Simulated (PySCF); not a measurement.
# CH3B2BrF (SMILES FB[CH]BBr) at 6 levels

Wanted: a comparison of 6 runs (UMP2/STO-3G, UMP2/3-21G, UMP2/6-31G, UMP2/6-31G*, UMP2/6-31G**, UMP2/6-311G**) of CH3B2BrF. 

The calculation is run with PySCF 2.14.0.

### 1 The system as given

The species is CH3B2BrF (8 atoms), meant as a doublet with charge 0. As SMILES, `FB[CH]BBr`. The coordinates come from a GFN2-xTB relaxation. This is one conformer, not always the lowest.

Bond lengths: F1–B2 1.322 Å, B2–C3 1.540 Å, C3–B4 1.505 Å, B4–Br5 1.885 Å, B2–H6 1.175 Å, C3–H7 1.086 Å, B4–H8 1.173 Å. Angles: F1–B2–C3 119.1°, B2–C3–B4 126.7°, C3–B4–Br5 120.6°, F1–B2–H6 116.6°, C3–B2–H6 124.3°, B2–C3–H7 115.2°, B4–C3–H7 118.0°, C3–B4–H8 122.8°, Br5–B4–H8 116.6°.

### 2 The energy at UMP2/STO-3G (run 1)

input.py reads:

```python
# FB[CH]BBr
from pyscf import gto, mp

mol = gto.M(
    atom='''
F        0.928530       0.072490       2.339570
B        0.352320       0.474620       1.219670
C        0.356780      -0.462440      -0.001870
B       -0.522140      -0.358360      -1.219440
Br      -1.245500       1.302270      -1.742860
H       -0.107920       1.555630       1.223130
H        1.047540      -1.297660       0.058550
H       -0.809610      -1.286550      -1.876740
''',
    basis='sto-3g',
    max_memory=1860,
    verbose=3,
    spin=1,
)

mf = mol.UHF()
mf.conv_tol = 1e-10
mf.kernel()
if not mf.converged:
    mf = mf.newton().run(mf.mo_coeff, mf.mo_occ)

pt = mp.MP2(mf, frozen=13).run()
e_tot = pt.e_tot
print(f'total energy: {e_tot:.8f} hartree')
```

Launch:

```console
$ OMP_NUM_THREADS=1 python input.py
```

The program printed:

```text
converged SCF energy = -2730.66091078498  <S^2> = 0.75894694  2S+1 = 2.008927
E(UMP2) = -2730.79790276371  E_corr = -0.136991978728551
E(SCS-UMP2) = -2730.80444935943  E_corr = -0.143538574442768
total energy: -2730.79790276 hartree
```

Run time: 1.5 s. Hardware: 1 thread of Intel Xeon Platinum 8259CL at 2.50GHz (Skylake/Cascade Lake), shared host; peak memory 0.12 GiB.

### 3 A single-point energy at UMP2/3-21G (run 2)

run.py reads:

```python
# FB[CH]BBr
from pyscf import gto, scf, mp

mol = gto.Mole()
mol.atom = '''
F      0.928530     0.072490     2.339570
B      0.352320     0.474620     1.219670
C      0.356780    -0.462440    -0.001870
B     -0.522140    -0.358360    -1.219440
Br    -1.245500     1.302270    -1.742860
H     -0.107920     1.555630     1.223130
H      1.047540    -1.297660     0.058550
H     -0.809610    -1.286550    -1.876740
'''
mol.spin = 1
mol.basis = '3-21g'
mol.verbose = 3
mol.max_memory = 1860
mol.build()

mf = scf.UHF(mol)
mf.conv_tol = 1e-10
mf.kernel()
if not mf.converged:
    mf = mf.newton().run(mf.mo_coeff, mf.mo_occ)

pt = mp.MP2(mf, frozen=13).run()
energy = pt.e_tot
print(f'total energy: {energy:.8f} hartree')
```

Launch:

```console
$ OMP_NUM_THREADS=1 python run.py
```

The program printed:

```text
converged SCF energy = -2747.50036823128  <S^2> = 0.75611194  2S+1 = 2.0061026
E(UMP2) = -2747.81990771432  E_corr = -0.319539483040399
E(SCS-UMP2) = -2747.81736833923  E_corr = -0.317000107955743
total energy: -2747.81990771 hartree
```

Run time: 1.9 s. Hardware: 1 thread of Intel Xeon Platinum 8259CL at 2.50GHz (Skylake/Cascade Lake), shared host; peak memory 0.15 GiB.

### 4 A single-point energy at UMP2/6-31G (run 3)

job.py reads:

```python
# FB[CH]BBr
from pyscf import gto, scf, mp

molecule = gto.M(
    atom='''
F      0.928530     0.072490     2.339570
B      0.352320     0.474620     1.219670
C      0.356780    -0.462440    -0.001870
B     -0.522140    -0.358360    -1.219440
Br    -1.245500     1.302270    -1.742860
H     -0.107920     1.555630     1.223130
H      1.047540    -1.297660     0.058550
H     -0.809610    -1.286550    -1.876740
''',
    basis='6-31g',
    spin=1,
    max_memory=1860,
    verbose=3,
)

calc0 = scf.UHF(molecule)
calc0.conv_tol = 1e-10
calc0.kernel()
if not calc0.converged:
    calc0 = calc0.newton().run(calc0.mo_coeff, calc0.mo_occ)

pt = mp.MP2(calc0, frozen=13).run()
etot = pt.e_tot
print('E(%s) = %.9f' % ('MP2', etot))
```

Launch:

```console
$ OMP_NUM_THREADS=1 python job.py
```

The program printed:

```text
converged SCF energy = -2760.46292546396  <S^2> = 0.75612375  2S+1 = 2.0061144
E(UMP2) = -2760.91678386009  E_corr = -0.453858396123868
E(SCS-UMP2) = -2760.89862482695  E_corr = -0.435699362984461
E(MP2) = -2760.916783860
```

Run time: 4.5 s. Hardware: 1 thread of Intel Xeon Platinum 8259CL at 2.50GHz (Skylake/Cascade Lake), shared host; peak memory 0.17 GiB.

Runs 4 to 5 aren't shown in full; the table further down has their settings and results.

### 5 The energy at UMP2/6-311G(d,p) (run 6)

run.py reads:

```python
from pyscf import gto, scf, mp

mol = gto.M(
    atom='''
F    0.928530   0.072490   2.339570
B    0.352320   0.474620   1.219670
C    0.356780  -0.462440  -0.001870
B   -0.522140  -0.358360  -1.219440
Br  -1.245500   1.302270  -1.742860
H   -0.107920   1.555630   1.223130
H    1.047540  -1.297660   0.058550
H   -0.809610  -1.286550  -1.876740
''',
    spin=1,
    max_memory=1860,
    basis='6-311g**',
    verbose=4,
)

mf = scf.UHF(mol)
mf.conv_tol = 1e-10
mf.kernel()
if not mf.converged:
    mf = mf.newton().run(mf.mo_coeff, mf.mo_occ)

pt = mp.MP2(mf, frozen=13).run()
energy = pt.e_tot
print('E(%s) = %.9f' % ('MP2', energy))
```

Launch:

```console
$ OMP_NUM_THREADS=1 python run.py
```

The program printed:

```text
PySCF version 2.14.0

[... 108 lines left out ...]
converged SCF energy = -2760.89765054689  <S^2> = 0.75739181  2S+1 = 2.0073782
[... 1 line left out ...]
******** <class 'pyscf.mp.ump2.UMP2'> ********
nocc = (np.int64(19), np.int64(18)), nmo = (121, 121)
frozen orbitals 13
E(UMP2) = -2761.65953748466  E_corr = -0.761886937770794
E(SCS-UMP2) = -2761.62756038032  E_corr = -0.729909833433624
E_corr(same-spin) = -0.212716721413072
E_corr(oppo-spin) = -0.549170216357722
E(MP2) = -2761.659537485
```

Run time: 16 s. Hardware: 1 thread of Intel Xeon Platinum 8259CL at 2.50GHz (Skylake/Cascade Lake), shared host; peak memory 0.63 GiB.

### 6 The series

```
run                               level   energy (Eh)  dipole moment (D) of the reference  HOMO energy (eV)  LUMO energy (eV)  wall time
  1                         UMP2/STO-3G  -2730.797903                                1.40             -8.39              3.43      1.5 s
  2                          UMP2/3-21G  -2747.819908                                1.33            -10.90             -0.19      1.9 s
  3                          UMP2/6-31G  -2760.916784                                1.50            -11.14             -0.22      4.5 s
  4   UMP2/6-31G* (spherical functions)  -2761.247813                                1.33            -11.07              0.11        6 s
  5  UMP2/6-31G** (spherical functions)  -2761.271171                                1.33            -11.07              0.11      8.4 s
  6                       UMP2/6-311G**  -2761.659537                                1.29            -11.13             -0.17       16 s
```

### 7 What came out

| quantity | value |
| --- | --- |
| run 6: total energy | -2761.65954 Eh |
| run 6: dipole moment (Hartree–Fock density) | 1.29 D |
| run 6: HOMO energy (Hartree–Fock orbitals) (highest over α and β) | -11.13 eV |
| run 6: LUMO energy (Hartree–Fock orbitals) (lowest over α and β) | -0.17 eV |
| run 6: correlation energy (13 core orbitals frozen) | -761.9 mEh |
| run 6: ⟨S²⟩ of the reference determinant | 0.757 |

In run 1 the basis is minimal, so the values are rough. All runs together took 38 s, the longest 16 s.
